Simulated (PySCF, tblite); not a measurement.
# C₅H₁₃O₂P: deprotonation, part 3 of 3

tblite 0.8.0 and PySCF 2.14.0. Atoms count from 0. Earlier steps stand in the parts before.

### Step 19. Deprotonation: B97-2/pcseg-1

This step combines the energies above: geometries from GFN2-xTB, zero-point and thermal terms from GFN2-xTB.

Job settings and geometry (Å):

```
{"job": {"kind": "ac", "level": {"xc": "B97-2", "basis": "pcseg-1", "grid": 1}}, "charge": 0, "multiplicity": 1}
C      1.500940     1.876329    -0.197370
C      1.327833     0.560460     0.548729
C      0.638280    -0.513602    -0.288807
C      0.619061    -1.852635     0.436009
P     -1.077113    -0.011958    -0.769239
C     -2.058043     0.231966     0.759458
O     -1.199891     1.071147    -1.755342
O     -1.688906    -1.382271    -1.380813
H      2.114410     1.732081    -1.083762
H      1.985500     2.612280     0.441000
H      0.538711     2.266917    -0.513990
H      2.310512     0.184399     0.850818
H      0.750061     0.729387     1.461194
H      1.166128    -0.620096    -1.244469
H      0.043216    -2.584245    -0.124330
H      1.633376    -2.228481     0.559583
H      0.174945    -1.746023     1.423193
H     -2.058889    -0.659777     1.376141
H     -3.073841     0.464048     0.448237
H     -1.661269     1.075737     1.315100
H     -2.002862    -1.171779    -2.262284
```

Output (the driver's rows laid out field by field):

```text
deprotonation site by site, B97-2/pcseg-1 // GFN2-xTB

row 1
  formula                 C5H12O2P
  charge                  -1
  multiplicity            1
  smiles                  CC[C@@H](C)[P@](C)(=O)[O-]
  kept                    yes
  pieces                  1
  point_group             C1
  atom                    7
  element                 O
  electronic              1457.16
  enthalpy                1432.87
  free_energy             1406.08
  share_gas               1.0

row 2
  formula                 C5H12O2P
  charge                  -1
  multiplicity            1
  smiles                  C=[P@]([O-])(O)[C@H](C)CC
  kept                    yes
  pieces                  1
  point_group             C1
  atom                    5
  element                 C
  electronic              1637.62
  enthalpy                1604.04
  free_energy             1571.91
  share_gas               8.868e-30
```

Run time: 28 s. Hardware: 1 thread of Arm Neoverse V1, shared host; peak memory 0.68 GiB.

Energy needed to remove a proton (kJ/mol, gas phase, 298 K for the thermal columns):

| site | product | electronic | enthalpy | free energy |
| --- | --- | --- | --- | --- |
| O7 | CC[C@@H](C)[P@](C)(=O)[O-] | 1457.2 | 1432.9 | 1406.1 |
| C5 | C=[P@]([O-])(O)[C@H](C)CC | 1637.6 | 1604.0 | 1571.9 |

### Step 20. Single point (C5H13O2P): BLYP-D3(BJ)/pcseg-1

Geometry: GFN2-xTB.

The job, as its differences from that of step 19:

```diff
@@ -1,2 +1,2 @@
-{"job": {"kind": "ac", "level": {"xc": "B97-2", "basis": "pcseg-1", "grid": 1}}, "charge": 0, "multiplicity": 1}
+{"job": {"kind": "sp", "xc": "BLYP", "basis": "pcseg-1", "d3": "d3bj", "grid": 4}, "charge": 0, "multiplicity": 1}
 C      1.500940     1.876329    -0.197370
```

The log of the run:

```text
coarse grid: 17288 points
cycle   1  E = -689.5848250572  dE =  9.702e-01  |g| = 1.268e+00  |ddm| = 4.594e+00
cycle   2  E = -688.1552755227  dE =  1.430e+00  |g| = 2.803e+00  |ddm| = 5.169e+00
cycle   3  E = -689.8246889182  dE = -1.669e+00  |g| = 6.676e-01  |ddm| = 4.526e+00
cycle   4  E = -689.9208811889  dE = -9.619e-02  |g| = 1.295e-01  |ddm| = 7.486e-01
cycle   5  E = -689.9221769827  dE = -1.296e-03  |g| = 9.133e-02  |ddm| = 1.784e-01
cycle   6  E = -689.9239497623  dE = -1.773e-03  |g| = 1.496e-02  |ddm| = 9.103e-02
cycle   7  E = -689.9239993545  dE = -4.959e-05  |g| = 4.331e-03  |ddm| = 1.925e-02
cycle   8  E = -689.9240032351  dE = -3.881e-06  |g| = 1.598e-03  |ddm| = 5.290e-03
final grid: 432840 points
cycle   9  E = -690.0254538458  dE = -5.137e-05  |g| = 1.332e-02  |ddm| = 4.406e-02
cycle  10  E = -690.0253273567  dE =  1.265e-04  |g| = 2.728e-02  |ddm| = 3.736e-02
cycle  11  E = -690.0254896186  dE = -1.623e-04  |g| = 5.952e-03  |ddm| = 3.021e-02
cycle  12  E = -690.0254968345  dE = -7.216e-06  |g| = 5.081e-04  |ddm| = 6.099e-03
cycle  13  E = -690.0254968853  dE = -5.084e-08  |g| = 2.870e-04  |ddm| = 9.271e-04
cycle  14  E = -690.0254969007  dE = -1.536e-08  |g| = 4.802e-05  |ddm| = 2.697e-04
cycle  15  E = -690.0254969012  dE = -5.007e-10  |g| = 1.172e-05  |ddm| = 6.950e-05
converged SCF energy = -690.0254969012
```

Wall time 49 s (1 thread of Arm Neoverse V1, shared host); peak memory 0.5 GiB.

### Step 21. Single point (C5H12O2P−, CC[C@@H](C)[P@](C)(=O)[O-]): BLYP-D3(BJ)/pcseg-1

Geometry: GFN2-xTB.

Job settings and geometry (Å):

```
{"job": {"kind": "sp", "xc": "BLYP", "basis": "pcseg-1", "d3": "d3bj", "grid": 4}, "charge": -1, "multiplicity": 1}
C      1.501793     1.859871    -0.207132
C      1.293368     0.564339     0.563321
C      0.612395    -0.505541    -0.279177
C      0.619432    -1.849685     0.429064
P     -1.140221    -0.102965    -0.850142
C     -2.008573     0.233211     0.773906
O     -1.151078     1.150002    -1.663045
O     -1.712084    -1.341008    -1.454938
H      2.233394     1.714945    -1.001396
H      1.855604     2.657016     0.449289
H      0.561980     2.152828    -0.664423
H      2.264669     0.184277     0.915205
H      0.684579     0.761065     1.449974
H      1.152370    -0.608125    -1.231735
H     -0.011504    -2.540884    -0.123887
H      1.630559    -2.260966     0.499743
H      0.220536    -1.750747     1.438681
H     -1.943790    -0.611758     1.454051
H     -3.052962     0.387009     0.504339
H     -1.635742     1.134137     1.253571
```

The log of the run:

```text
coarse grid: 16672 points
cycle   1  E = -688.9249205782  dE =  9.715e-01  |g| = 1.423e+00  |ddm| = 4.569e+00
cycle   2  E = -682.3381259255  dE =  6.587e+00  |g| = 4.352e+00  |ddm| = 2.007e+01
cycle   3  E = -689.1028323384  dE = -6.765e+00  |g| = 9.427e-01  |ddm| = 1.991e+01
cycle   4  E = -689.3503458436  dE = -2.475e-01  |g| = 2.673e-01  |ddm| = 1.592e+00
cycle   5  E = -689.3647034988  dE = -1.436e-02  |g| = 1.533e-01  |ddm| = 5.966e-01
cycle   6  E = -689.3702115239  dE = -5.508e-03  |g| = 4.323e-02  |ddm| = 2.428e-01
cycle   7  E = -689.3706020995  dE = -3.906e-04  |g| = 1.881e-02  |ddm| = 6.899e-02
cycle   8  E = -689.3706657829  dE = -6.368e-05  |g| = 6.352e-03  |ddm| = 2.676e-02
cycle   9  E = -689.3706735277  dE = -7.745e-06  |g| = 1.598e-03  |ddm| = 8.355e-03
final grid: 417136 points
cycle  10  E = -689.4756160085  dE = -4.755e-05  |g| = 1.184e-02  |ddm| = 4.161e-02
cycle  11  E = -689.4755140062  dE =  1.020e-04  |g| = 2.395e-02  |ddm| = 3.687e-02
cycle  12  E = -689.4756470169  dE = -1.330e-04  |g| = 4.215e-03  |ddm| = 2.977e-02
cycle  13  E = -689.4756506308  dE = -3.614e-06  |g| = 4.568e-04  |ddm| = 5.317e-03
cycle  14  E = -689.4756506753  dE = -4.449e-08  |g| = 2.628e-04  |ddm| = 9.652e-04
cycle  15  E = -689.4756506883  dE = -1.300e-08  |g| = 7.847e-05  |ddm| = 3.481e-04
cycle  16  E = -689.4756506894  dE = -1.146e-09  |g| = 2.377e-05  |ddm| = 1.087e-04
converged SCF energy = -689.4756506894
```

Wall time 47 s (1 thread of Arm Neoverse V1, shared host); peak memory 0.5 GiB.

### Step 22. Single point (C5H12O2P−, C=[P@]([O-])(O)[C@H](C)CC): BLYP-D3(BJ)/pcseg-1

Geometry: GFN2-xTB.

Job settings and geometry (Å):

```
{"job": {"kind": "sp", "xc": "BLYP", "basis": "pcseg-1", "d3": "d3bj", "grid": 4}, "charge": -1, "multiplicity": 1}
C      1.524304     1.862994    -0.234963
C      1.323398     0.558581     0.521856
C      0.608561    -0.489670    -0.319686
C      0.552031    -1.814797     0.418822
P     -1.153834     0.062926    -0.684964
C     -1.945525     0.146824     0.868062
O     -1.120690     1.042200    -1.838890
O     -1.741093    -1.336433    -1.353323
H      2.188415     1.712886    -1.086385
H      1.954140     2.631194     0.410057
H      0.565555     2.206379    -0.611227
H      2.298568     0.170082     0.852824
H      0.718613     0.742076     1.412542
H      1.134130    -0.604525    -1.278957
H      0.152611    -2.595054    -0.224862
H      1.540005    -2.119883     0.775855
H     -0.126620    -1.697322     1.261612
H     -3.022410     0.247729     0.653871
H     -1.628106     1.085190     1.353727
H     -1.791299    -1.096360    -2.279129
```

The log of the run:

```text
coarse grid: 16672 points
cycle   1  E = -688.8982045492  dE =  9.739e-01  |g| = 1.348e+00  |ddm| = 4.536e+00
cycle   2  E = -686.0554633126  dE =  2.843e+00  |g| = 3.188e+00  |ddm| = 1.463e+01
cycle   3  E = -689.1035169881  dE = -3.048e+00  |g| = 9.053e-01  |ddm| = 1.439e+01
cycle   4  E = -689.2965523237  dE = -1.930e-01  |g| = 1.903e-01  |ddm| = 1.147e+00
cycle   5  E = -689.2969422889  dE = -3.900e-04  |g| = 2.096e-01  |ddm| = 6.487e-01
cycle   6  E = -689.3070360980  dE = -1.009e-02  |g| = 4.034e-02  |ddm| = 2.931e-01
cycle   7  E = -689.3074128966  dE = -3.768e-04  |g| = 1.555e-02  |ddm| = 6.367e-02
cycle   8  E = -689.3074728697  dE = -5.997e-05  |g| = 3.855e-03  |ddm| = 2.375e-02
cycle   9  E = -689.3074766200  dE = -3.750e-06  |g| = 1.203e-03  |ddm| = 6.521e-03
final grid: 417136 points
cycle  10  E = -689.4093669250  dE = -5.962e-05  |g| = 1.040e-02  |ddm| = 4.575e-02
cycle  11  E = -689.4092888932  dE =  7.803e-05  |g| = 2.058e-02  |ddm| = 3.276e-02
cycle  12  E = -689.4093890875  dE = -1.002e-04  |g| = 5.254e-03  |ddm| = 2.670e-02
cycle  13  E = -689.4093948717  dE = -5.784e-06  |g| = 5.409e-04  |ddm| = 6.360e-03
cycle  14  E = -689.4093949372  dE = -6.549e-08  |g| = 2.633e-04  |ddm| = 1.112e-03
cycle  15  E = -689.4093949513  dE = -1.412e-08  |g| = 6.712e-05  |ddm| = 3.145e-04
cycle  16  E = -689.4093949523  dE = -9.286e-10  |g| = 1.538e-05  |ddm| = 8.551e-05
converged SCF energy = -689.4093949523
```

Run time: 47 s. Hardware: 1 thread of Arm Neoverse V1, shared host; peak memory 0.5 GiB.

### Step 23. Deprotonation: BLYP-D3(BJ)/pcseg-1

This step combines the energies above: geometries from GFN2-xTB, zero-point and thermal terms from GFN2-xTB.

Job settings and geometry (Å):

```
{"job": {"kind": "ac", "level": {"xc": "BLYP", "basis": "pcseg-1", "d3": "d3bj", "grid": 4}}, "charge": 0, "multiplicity": 1}
C      1.500940     1.876329    -0.197370
C      1.327833     0.560460     0.548729
C      0.638280    -0.513602    -0.288807
C      0.619061    -1.852635     0.436009
P     -1.077113    -0.011958    -0.769239
C     -2.058043     0.231966     0.759458
O     -1.199891     1.071147    -1.755342
O     -1.688906    -1.382271    -1.380813
H      2.114410     1.732081    -1.083762
H      1.985500     2.612280     0.441000
H      0.538711     2.266917    -0.513990
H      2.310512     0.184399     0.850818
H      0.750061     0.729387     1.461194
H      1.166128    -0.620096    -1.244469
H      0.043216    -2.584245    -0.124330
H      1.633376    -2.228481     0.559583
H      0.174945    -1.746023     1.423193
H     -2.058889    -0.659777     1.376141
H     -3.073841     0.464048     0.448237
H     -1.661269     1.075737     1.315100
H     -2.002862    -1.171779    -2.262284
```

Output (the driver's rows laid out field by field):

```text
deprotonation site by site, BLYP-D3(BJ)/pcseg-1 // GFN2-xTB

row 1
  formula                 C5H12O2P
  charge                  -1
  multiplicity            1
  smiles                  CC[C@@H](C)[P@](C)(=O)[O-]
  kept                    yes
  pieces                  1
  point_group             C1
  atom                    7
  element                 O
  electronic              1443.62
  enthalpy                1419.33
  free_energy             1392.55
  share_gas               1.0

row 2
  formula                 C5H12O2P
  charge                  -1
  multiplicity            1
  smiles                  C=[P@]([O-])(O)[C@H](C)CC
  kept                    yes
  pieces                  1
  point_group             C1
  atom                    5
  element                 C
  electronic              1617.58
  enthalpy                1584.0
  free_energy             1551.87
  share_gas               1.226e-28
```

Wall time 2.4 min (1 thread of Arm Neoverse V1, shared host); peak memory 0.5 GiB.

Energy needed to remove a proton (kJ/mol, gas phase, 298 K for the thermal columns):

| site | product | electronic | enthalpy | free energy |
| --- | --- | --- | --- | --- |
| O7 | CC[C@@H](C)[P@](C)(=O)[O-] | 1443.6 | 1419.3 | 1392.5 |
| C5 | C=[P@]([O-])(O)[C@H](C)CC | 1617.6 | 1584.0 | 1551.9 |

### Step 24. Summary of results

What follows sums up all 3 parts.

| quantity | value |
| --- | --- |
| strongest single infrared mode (GFN2-xTB) | 844 cm⁻¹, 155 km/mol |
| zero-point energy (GFN2-xTB) | 110.3 kcal/mol |
| ΔH of deprotonation, O7 (M06-2X/ma-def2-SVP) | 1419.7 kJ/mol |
| ΔH of deprotonation, C5 (M06-2X/ma-def2-SVP) | 1568.7 kJ/mol |
| ΔH of deprotonation, O7 (HF/ma-def2-SVP) | 1449.0 kJ/mol |
| ΔH of deprotonation, C5 (HF/ma-def2-SVP) | 1626.2 kJ/mol |
| ΔH of deprotonation, O7 (B97-2/pcseg-1) | 1432.9 kJ/mol |
| ΔH of deprotonation, C5 (B97-2/pcseg-1) | 1604.0 kJ/mol |
| ΔH of deprotonation, O7 (BLYP-D3(BJ)/pcseg-1) | 1419.3 kJ/mol |
| ΔH of deprotonation, C5 (BLYP-D3(BJ)/pcseg-1) | 1584.0 kJ/mol |

What this shows: The lowest mode is slightly imaginary (10i cm⁻¹), a soft motion within the noise of the Hessian, so the minimum is not strictly shown. GFN2-xTB is a fitted tight-binding method: band positions and strengths are rough. Its intensities can rank the bands wrongly. At M06-2X/ma-def2-SVP the ΔH of deprotonation runs from 1419.7 kJ/mol (O7) to 1568.7 kJ/mol (C5). At HF/ma-def2-SVP the ΔH of deprotonation runs from 1449.0 kJ/mol (O7) to 1626.2 kJ/mol (C5). At B97-2/pcseg-1 the ΔH of deprotonation runs from 1432.9 kJ/mol (O7) to 1604.0 kJ/mol (C5). pcseg-1 has no diffuse functions, so free anions lie too high and their energies here are off. At BLYP-D3(BJ)/pcseg-1 the ΔH of deprotonation runs from 1419.3 kJ/mol (O7) to 1584.0 kJ/mol (C5).
